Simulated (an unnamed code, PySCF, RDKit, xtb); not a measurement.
# [GeSiH2BrO2]+: a search for the lowest isomer, part 2 of 2

Given the formula [GeSiH2BrO2]+ (charge +1) and nothing else, which arrangement of the atoms is the most stable in the gas at 298.15 K, and what are its properties?

xtb, the unnamed code and PySCF; isolated molecules. Earlier steps stand in the parts before.

### Step 11. c706a at MP2/def2-TZVPP

File input.yaml:

```yaml
crystal:
  periodic: [false, false, false]
  atoms:
    - {symbol: Br, position_ang: [1.009902, 1.696611, 2.493625]}
    - {symbol: Ge, position_ang: [-0.817610, -1.552949, 0.239019]}
    - {symbol: O, position_ang: [-1.261771, 0.095162, 0.815666]}
    - {symbol: O, position_ang: [0.923382, -0.354631, -0.004225]}
    - {symbol: Si, position_ang: [0.100416, 1.057848, 0.642979]}
    - {symbol: H, position_ang: [1.856489, -0.464820, -0.257826]}
    - {symbol: H, position_ang: [-0.019918, 2.108088, -0.378113]}
basis:
  gaussian:
    orbitals: def2-TZVPP
total_charge: 1
correlation:
  method: mp2
  frozen_orbitals: {Si: 5, O: 1, Br: 9, Ge: 9, H: 0}
```

Command:

```sh
$ dft run input.yaml --threads 2 --pin off --max-ram 4350MiB --events-out events.jsonl --progress --plain --runs-dir runs
```

The log of the run, cut to the lines that bear on the results:

```text
Warning: RAYON_NUM_THREADS=2 ignored (pool sized by the plan → 2); use --threads N
Functional definition: HF
  name "HF"
[...]
1455 factors; integrals over basis functions are off by at most 1.1e-3 eV
[...]
mean field -138441.18555624 eV, -5087.6197303861 hartree, gradient 3.2e-6 eV, S^2 0.000000; 0 other end points of the search recorded, 0 dependent functions left out
25 core orbitals not correlated: weight in the atoms' cores, before any rotation towards them, 1.000 or more for the frozen orbitals, at most 0.000 for the correlated occupied ones
reference -138441.18555624 eV, -5087.6197303861 hartree; 24, 24 occupied and 179, 179 virtual orbitals, 1455 factors
second order -29.03343253 eV of doubles, -0.00000000 eV of singles
Total energy: -138470.21898878 eV, -5088.6866893521 hartree
```

It took 5.7 s on 2 threads of Intel Xeon 6975P-C (Granite Rapids), shared host.

### Step 12. c269a at CCSD(T)/def2-SVP

File input.yaml:

```yaml
crystal:
  periodic: [false, false, false]
  atoms:
    - {symbol: Br, position_ang: [2.219355, -0.422883, -0.208582]}
    - {symbol: Ge, position_ang: [-0.958383, 0.073542, -3.458746]}
    - {symbol: O, position_ang: [1.459706, 2.321780, -1.731003]}
    - {symbol: O, position_ang: [-0.258829, 0.435543, -1.949449]}
    - {symbol: Si, position_ang: [0.824149, 1.148627, -0.794261]}
    - {symbol: H, position_ang: [2.234362, 2.836524, -1.466431]}
    - {symbol: H, position_ang: [-0.032812, 1.586890, 0.317598]}
basis:
  gaussian:
    orbitals: def2-SVP
total_charge: 1
correlation:
  method: ccsd_t
  frozen_orbitals: {Si: 5, O: 1, Br: 9, Ge: 9, H: 0}
```

Command:

```sh
$ dft run input.yaml --threads 2 --pin off --max-ram 4350MiB --events-out events.jsonl --progress --plain --runs-dir runs
```

The log of the run, cut to the lines that bear on the results:

```text
Warning: RAYON_NUM_THREADS=2 ignored (pool sized by the plan → 2); use --threads N
[... 2 set-up lines as earlier in the session ...]
[...]
1143 factors; integrals over basis functions are off by at most 1.0e-3 eV
[...]
mean field -138417.03877950 eV, -5086.7323527079 hartree, gradient 1.6e-6 eV, S^2 0.000000; 0 other end points of the search recorded, 0 dependent functions left out
25 core orbitals not correlated: weight in the atoms' cores, before any rotation towards them, 1.000 or more for the frozen orbitals, at most 0.000 for the correlated occupied ones
reference -138417.03877950 eV, -5086.7323527079 hartree; 24, 24 occupied and 71, 71 virtual orbitals, 1143 factors
second order -23.87125695 eV of doubles, -0.00000000 eV of singles
cycle   1  -23.40800861 eV  change    4.6e-1 eV  update   1.4e-1
[...]
cycle  10  -24.23185033 eV  change   -4.4e-5 eV  update   2.3e-5
perturbative correction -0.65884794 eV, -0.0242122152 hartree
Total energy: -138441.92947776 eV, -5087.6470689977 hartree
```

Run time: 11 s. Hardware: 2 threads of Intel Xeon 6975P-C (Granite Rapids), shared host.

### Step 13. Putting it together

Energies in kcal/mol from c706a; G adds the thermal terms to the CCSD(T)/def2-SVP + MP2/def2-TZVPP - MP2/def2-SVP energy.

| label | SMILES | spin | PBE0-D3(BJ)/pcseg-1 | HF/def2-SVP | MP2/def2-SVP | CCSD(T)/def2-SVP + MP2/def2-TZVPP - MP2/def2-SVP | G | share at equilibrium | T1 |
| --- | --- | --- | --- | --- | --- | --- | --- | --- | --- |
| c706a | [Br][SiH]1[O][Ge][OH]1 ‡ | singlet | 0.0 | 0.0 | 0.0 | 0.0 | 0.0 | 98.4 % | 0.013 |
| c269a | O[Si@H](Br)[O+]=[Ge] | singlet | 6.9 | 1.0 | 4.3 | 4.5 | 2.4 | 1.6 % | 0.015 |
| c648b | O[SiH+][O][Ge][Br] | singlet | 13.8 | 14.2 | 16.0 | 15.4 | 13.7 | < 0.1 % | 0.014 |

‡ marks the bonded skeleton alone, with all bonds drawn single: no Lewis structure was assigned that passes a check against the bond lengths.

Lowest found: c706a, `[Br][SiH]1[O][Ge][OH]1` ‡, a singlet of point group C1. Bond lengths: Ge2–O3 1.802 Å, Ge2–O4 2.127 Å, Br1–Si5 2.159 Å, O3–Si5 1.677 Å, O4–Si5 1.758 Å, O4–H6 0.973 Å, Si5–H7 1.470 Å. Some angles: Ge2–O3–Si5 107.0°, O3–Ge2–O4 73.9°, Ge2–O4–Si5 91.6°, Br1–Si5–O3 115.1°, Br1–Si5–O4 110.9°, O3–Si5–O4 87.5°, Ge2–O4–H6 138.6°, Si5–O4–H6 129.5°, Br1–Si5–H7 114.7°, O3–Si5–H7 114.5°.

```xyz
7

Br    1.0099    1.6966    2.4936
Ge   -0.8176   -1.5529    0.2390
O    -1.2618    0.0952    0.8157
O     0.9234   -0.3546   -0.0042
Si    0.1004    1.0578    0.6430
H     1.8565   -0.4648   -0.2578
H    -0.0199    2.1081   -0.3781
```

‡ marks the bonded skeleton alone, with all bonds drawn single: no Lewis structure was assigned that passes a check against the bond lengths.

### Step 14. Density, orbitals and dipole (PBE0/def2-TZVPD)

File input.yaml:

```yaml
crystal:
  periodic: [false, false, false]
  atoms:
    - {symbol: Br, position_ang: [1.009902, 1.696611, 2.493625]}
    - {symbol: Ge, position_ang: [-0.817610, -1.552949, 0.239019]}
    - {symbol: O, position_ang: [-1.261771, 0.095162, 0.815666]}
    - {symbol: O, position_ang: [0.923382, -0.354631, -0.004225]}
    - {symbol: Si, position_ang: [0.100416, 1.057848, 0.642979]}
    - {symbol: H, position_ang: [1.856489, -0.464820, -0.257826]}
    - {symbol: H, position_ang: [-0.019918, 2.108088, -0.378113]}
basis:
  gaussian: {orbitals: def2-TZVPD}
total_charge: 1
hamiltonian: {xc: {name: PBE0}}
output: {forces: true, orbitals: {seedname: orbitals}}
```

Command:

```sh
$ dft run input.yaml --threads 2 --pin off --max-ram 4350MiB --events-out events.jsonl --progress --plain --runs-dir runs
```

The log of the run, cut to the lines that bear on the results:

```text
Warning: RAYON_NUM_THREADS=2 ignored (pool sized by the plan → 2); use --threads N
[... 2 set-up lines as earlier in the session ...]
[...]
1664 factors; their error is unknown
[...]
mean field -138545.23479246 eV, -5091.4434692899 hartree, gradient 6.8e-5 eV, S^2 0.000000; 0 other end points of the search recorded, 0 dependent functions left out
[...]
reference -138545.23483212 eV, -5091.4434707475 hartree; 49, 49 occupied and 203, 203 virtual orbitals, 1664 factors
[...]
Atom 2 at    -1.261771     0.095162     0.815666 Å, force     0.640323    -0.368160    -0.318675 eV/Å
Atom 3 at     0.923382    -0.354631    -0.004225 Å, force    -0.119595     0.184948     0.071627 eV/Å
Atom 4 at     0.100416     1.057848     0.642979 Å, force    -0.217611    -0.959983    -0.006488 eV/Å
Atom 5 at     1.856489    -0.464820    -0.257826 Å, force    -0.355371     0.076411     0.117602 eV/Å
Atom 6 at    -0.019918     2.108088    -0.378113 Å, force     0.011239    -0.071224     0.072189 eV/Å
Dipole moment:     0.076483    -0.836995    -0.840009 e Å
```

Wall time 8.7 s (2 threads of Intel Xeon 6975P-C (Granite Rapids), shared host); peak memory 1.1 GiB.

### Step 15. Frequencies after a tight-binding relaxation (GFN2-xTB)

File start.xyz:

```xyz
7
c706a
Br     1.009902     1.696611     2.493625
Ge    -0.817610    -1.552949     0.239019
O     -1.261771     0.095162     0.815666
O      0.923382    -0.354631    -0.004225
Si     0.100416     1.057848     0.642979
H      1.856489    -0.464820    -0.257826
H     -0.019918     2.108088    -0.378113
```

Command:

```sh
$ xtb start.xyz --gfn 2 --ohess tight --chrg 1
```

The log of the run, cut to the lines that bear on the results:

```text
[...]
         ::                     SUMMARY                     ::
         :::::::::::::::::::::::::::::::::::::::::::::::::::::
         :: total energy             -16.659914940335 Eh    ::
         :: gradient norm              0.000122976677 Eh/a0 ::
         :: HOMO-LUMO gap              3.460551951662 eV    ::
         ::.................................................::
         :: SCC energy               -16.722164176307 Eh    ::
         :: -> isotropic ES            0.116409410500 Eh    ::
         :: -> anisotropic ES         -0.006393826745 Eh    ::
         :: -> anisotropic XC         -0.031624150357 Eh    ::
         :: -> dispersion             -0.005757164904 Eh    ::
         :: repulsion energy           0.062249235972 Eh    ::
         :: add. restraining           0.000000000000 Eh    ::
         :: total charge               1.000000000000 e     ::
         :::::::::::::::::::::::::::::::::::::::::::::::::::::
[...]
          | TOTAL ENERGY              -16.659914940333 Eh   |
          | TOTAL ENTHALPY            -16.624607389852 Eh   |
          | TOTAL FREE ENERGY         -16.666183868987 Eh   |
          | GRADIENT NORM               0.000123097010 Eh/α |
[...]
```

### Step 16. Electronic excitations (TD-PBE0/def2-SVPD)

An in-house driver calls PySCF's response routines at TD-PBE0/def2-SVPD; it has no typed input.

The log of the run:

```text
coarse grid: 36464 points
cycle   1  E = -5090.3987299953  dE = -8.036e-01  |g| = 9.898e-01  |ddm| = 3.584e+00
cycle   2  E = -5089.6560671781  dE =  7.427e-01  |g| = 2.088e+00  |ddm| = 3.523e+00
cycle   3  E = -5090.5606583830  dE = -9.046e-01  |g| = 3.712e-01  |ddm| = 2.521e+00
cycle   4  E = -5090.5885505743  dE = -2.789e-02  |g| = 1.235e-01  |ddm| = 5.069e-01
cycle   5  E = -5090.5910261114  dE = -2.476e-03  |g| = 4.766e-02  |ddm| = 1.401e-01
cycle   6  E = -5090.5915002012  dE = -4.741e-04  |g| = 9.780e-03  |ddm| = 6.260e-02
cycle   7  E = -5090.5915207051  dE = -2.050e-05  |g| = 2.382e-03  |ddm| = 1.524e-02
cycle   8  E = -5090.5915219157  dE = -1.211e-06  |g| = 4.094e-04  |ddm| = 3.700e-03
final grid: 71200 points
cycle   9  E = -5090.5915092538  dE = -3.547e-08  |g| = 4.049e-04  |ddm| = 2.171e-03
cycle  10  E = -5090.5915092484  dE =  5.401e-09  |g| = 4.414e-04  |ddm| = 1.051e-03
cycle  11  E = -5090.5915092769  dE = -2.849e-08  |g| = 5.670e-05  |ddm| = 5.598e-04
cycle  12  E = -5090.5915092775  dE = -6.348e-10  |g| = 1.372e-05  |ddm| = 6.109e-05
converged SCF energy = -5090.5915092775

Static polarisability (au): isotropic 70.337, principal 59.484 62.349 89.179

Singlet excitations
state   eV       nm        f      main configurations
  1   4.3956    282.1   0.00043   H->L 1.00
  2   4.5600    271.9   0.00084   H-1->L 1.00
  3   5.4336    228.2   0.00083   H->L+1 0.98
  4   5.5801    222.2   0.03149   H-2->L 0.63, H-3->L 0.22
  5   5.6734    218.5   0.02742   H-1->L+1 0.79, H-3->L 0.18
  6   5.8487    212.0   0.06840   H-3->L 0.50, H-2->L 0.33, H-1->L+1 0.13
  7   6.3000    196.8   0.00840   H-4->L 0.59, H-5->L 0.34
  8   6.4197    193.1   0.00464   H-5->L 0.56, H-4->L 0.36

Triplet excitations (Tamm-Dancoff, eV): 3.9646 4.4636 4.4950
```

The roots found:

| excited state | energy (eV) | strength |
| --- | --- | --- |
| 1 | 4.396 | 0.0004 |
| 2 | 4.560 | 0.0008 |
| 3 | 5.434 | 0.0008 |
| 4 | 5.580 | 0.0315 |
| 5 | 5.673 | 0.0274 |
| 6 | 5.849 | 0.0684 |
| 7 | 6.300 | 0.0084 |
| 8 | 6.420 | 0.0046 |

### Step 17. NMR shieldings (GIAO PBE0/pcSseg-1)

An in-house driver calls PySCF's response routines at GIAO PBE0/pcSseg-1; it has no typed input.

The log of the run:

```text
coarse grid: 36464 points
cycle   1  E = -5090.5952386272  dE = -9.744e-01  |g| = 1.461e+00  |ddm| = 2.810e+00
cycle   2  E = -5089.7132613339  dE =  8.820e-01  |g| = 2.417e+00  |ddm| = 2.225e+00
cycle   3  E = -5090.7465563447  dE = -1.033e+00  |g| = 6.609e-01  |ddm| = 1.720e+00
cycle   4  E = -5090.8278775756  dE = -8.132e-02  |g| = 1.864e-01  |ddm| = 4.928e-01
cycle   5  E = -5090.8321653086  dE = -4.288e-03  |g| = 9.590e-02  |ddm| = 1.676e-01
cycle   6  E = -5090.8336735114  dE = -1.508e-03  |g| = 1.764e-02  |ddm| = 6.461e-02
cycle   7  E = -5090.8337240308  dE = -5.052e-05  |g| = 5.867e-03  |ddm| = 1.882e-02
cycle   8  E = -5090.8337289583  dE = -4.928e-06  |g| = 7.542e-04  |ddm| = 5.004e-03
final grid: 71200 points
cycle   9  E = -5090.8337351947  dE = -2.611e-08  |g| = 8.711e-04  |ddm| = 1.582e-03
cycle  10  E = -5090.8337350621  dE =  1.326e-07  |g| = 1.228e-03  |ddm| = 1.517e-03
cycle  11  E = -5090.8337352888  dE = -2.267e-07  |g| = 2.749e-04  |ddm| = 8.960e-04
cycle  12  E = -5090.8337353020  dE = -1.313e-08  |g| = 2.092e-05  |ddm| = 1.715e-04
cycle  13  E = -5090.8337353021  dE = -1.010e-10  |g| = 6.757e-06  |ddm| = 2.663e-05
converged SCF energy = -5090.8337353021

GIAO shielding tensors (ppm)
atom      isotropic    diamagn.    paramagn.     s11        s22        s33       span
  0 Br    2301.383    3123.020    -821.637   2038.065   2140.845   2725.238    687.172
  1 Ge    1365.794    2752.609   -1386.815    622.671   1153.711   2320.999   1698.328
  2 O      -15.741     400.111    -415.851   -272.751     44.045    181.484    454.235
  3 O      171.770     397.322    -225.552    113.314    167.117    234.879    121.565
  4 Si     319.285     876.086    -556.801    265.783    326.909    365.164     99.381
  5 H       25.448      30.110      -4.661     18.789     20.797     36.759     17.970
  6 H       24.775      25.904      -1.129     20.188     22.576     31.561     11.372
```

Isotropic shieldings (absolute, not shifts; non-relativistic, which misses 10 ppm and more beside bromine and heavier atoms):

| atoms | shielding (ppm) |
| --- | --- |
| Br1 | 2301.4 |
| Ge2 | 1365.8 |
| O3 | -15.7 |
| O4 | 171.8 |
| Si5 | 319.3 |
| H6 | 25.45 |
| H7 | 24.78 |

### Step 18. One electron fewer at the same geometry (PBE0/def2-TZVPD)

input.yaml: that of step 14 with these lines changed.

```diff
@@ -11,5 +11,9 @@
 basis:
-  gaussian: {orbitals: def2-TZVPD}
-total_charge: 1
-hamiltonian: {xc: {name: PBE0}}
-output: {forces: true, orbitals: {seedname: orbitals}}
+  gaussian:
+    orbitals: def2-TZVPD
+total_charge: 2
+magnetization:
+  spin_polarized: true
+  initial_magnetization: 1
+hamiltonian:
+  xc: pbe0
```

Command:

```sh
$ dft run input.yaml --threads 2 --pin off --max-ram 4350MiB --events-out events.jsonl --progress --plain --runs-dir runs
```

The log of the run, cut to the lines that bear on the results:

```text
Warning: RAYON_NUM_THREADS=2 ignored (pool sized by the plan → 2); use --threads N
[... 2 set-up lines as earlier in the session ...]
[...]
1664 factors; their error is unknown
[...]
mean field -138529.80371365 eV, -5090.8763876032 hartree, gradient 1.1e-5 eV, S^2 0.754674; 6 other end points of the search recorded, 0 dependent functions left out
reference -138529.80374939 eV, -5090.8763889165 hartree; 49, 48 occupied and 203, 204 virtual orbitals, 1664 factors
Total energy: -138529.80374939 eV, -5090.8763889165 hartree
```

Run time: 43 s. Hardware: 2 threads of Intel Xeon 6975P-C (Granite Rapids), shared host; peak memory 2 GiB.

Difference from the parent: 15.43 eV.

### Step 19. One electron more at the same geometry (PBE0/def2-TZVPD)

input.yaml: that of step 18 with these lines changed.

```diff
@@ -13,3 +13,2 @@
     orbitals: def2-TZVPD
-total_charge: 2
 magnetization:
@@ -19 +18,3 @@
   xc: pbe0
+scf:
+  lower_state_search: "off"
```

Command:

```sh
$ dft run input.yaml --threads 2 --pin off --max-ram 4350MiB --events-out events.jsonl --progress --plain --runs-dir runs
```

The log of the run, cut to the lines that bear on the results:

```text
Warning: RAYON_NUM_THREADS=2 ignored (pool sized by the plan → 2); use --threads N
[... 2 set-up lines as earlier in the session ...]
[...]
1664 factors; their error is unknown
[...]
mean field -138551.11040724 eV, -5091.6593941506 hartree, gradient 6.4e-6 eV, S^2 0.755097; 0 other end points of the search recorded, 0 dependent functions left out
reference -138551.11045820 eV, -5091.6593960232 hartree; 50, 49 occupied and 202, 203 virtual orbitals, 1664 factors
Total energy: -138551.11045820 eV, -5091.6593960232 hartree
Checks for a lower state left out: stability, starts, cluster_reference, orbital_swaps, neighbouring_geometries, increment
```

Wall time 9.9 s (2 threads of Intel Xeon 6975P-C (Granite Rapids), shared host); peak memory 1.2 GiB.

Parent less the species with the added electron: 5.88 eV.

### Step 20. The triplet at the same geometry (PBE0/def2-TZVPD)

input.yaml: that of step 19 with these lines changed.

```diff
@@ -13,8 +13,7 @@
     orbitals: def2-TZVPD
+total_charge: 1
 magnetization:
   spin_polarized: true
-  initial_magnetization: 1
+  initial_magnetization: 2
 hamiltonian:
-  xc: pbe0
-scf:
-  lower_state_search: "off"
+  xc: {name: PBE0}
```

Command:

```sh
$ dft run input.yaml --threads 2 --pin off --max-ram 4350MiB --events-out events.jsonl --progress --plain --runs-dir runs
```

The log of the run, cut to the lines that bear on the results:

```text
Warning: RAYON_NUM_THREADS=2 ignored (pool sized by the plan → 2); use --threads N
[... 2 set-up lines as earlier in the session ...]
[...]
1664 factors; their error is unknown
[...]
mean field -138541.25028913 eV, -5091.2970414934 hartree, gradient 4.4e-5 eV, S^2 2.004763; 8 other end points of the search recorded, 0 dependent functions left out
reference -138541.25032923 eV, -5091.2970429669 hartree; 50, 48 occupied and 202, 204 virtual orbitals, 1664 factors
Total energy: -138541.25032923 eV, -5091.2970429669 hartree
```

Run time: 29 s. Hardware: 2 threads of Intel Xeon 6975P-C (Granite Rapids), shared host; peak memory 1.4 GiB.

It lies 3.98 eV above the singlet.

### Step 21. Summary of results

What follows sums up all 2 parts.

| quantity | value |
| --- | --- |
| lowest structure found | [Br][SiH]1[O][Ge][OH]1 ‡, singlet, C1 |
| next finalist | O[Si@H](Br)[O+]=[Ge], singlet, 2.4 kcal/mol higher in G |
| share at equilibrium, among the finalists | 98.4 % |
| funnel | 170 starts, 120 minima at GFN2-xTB, 10 screening runs, 2 rescued, 4 relaxed, 3 ranked |
| harmonic wavenumbers, lowest and highest (PBE0-D3(BJ)/pcseg-1) | 73 and 3767 cm⁻¹ |
| rotational constants, same geometry | 0.1771, 0.02137, 0.02107 cm⁻¹ |
| HOMO energy (PBE0/def2-TZVPD) | -13.16 eV |
| LUMO energy (PBE0/def2-TZVPD) | -7.85 eV |
| HOMO–LUMO gap (PBE0/def2-TZVPD) | 5.31 eV |
| lowest excitation (TD-PBE0/def2-SVPD) | 4.40 eV (f = 0.000) |
| strongest of the states computed, same level | 5.85 eV (f = 0.068) |
| lowest triplet excitation, same level, Tamm-Dancoff | 3.96 eV |
| vertical ionisation energy | 15.43 eV |
| vertical recombination energy (electron added) | 5.88 eV |
| vertical triplet less singlet | +3.98 eV |

The search ends on `[Br][SiH]1[O][Ge][OH]1` ‡. The margin, 2.4 kcal/mol, is modest. PBE0-D3(BJ)/pcseg-1, HF/def2-SVP and MP2/def2-SVP already put its bonding pattern lowest among the structures in one piece. 8 minima inside the window were never screened. The search is not exhaustive (a finite list of starts, one conformer a finalist), so a lower isomer can't be ruled out. Patterns outside the rules of the enumeration were met only by chance.

‡ marks the bonded skeleton alone, with all bonds drawn single: no Lewis structure was assigned that passes a check against the bond lengths.
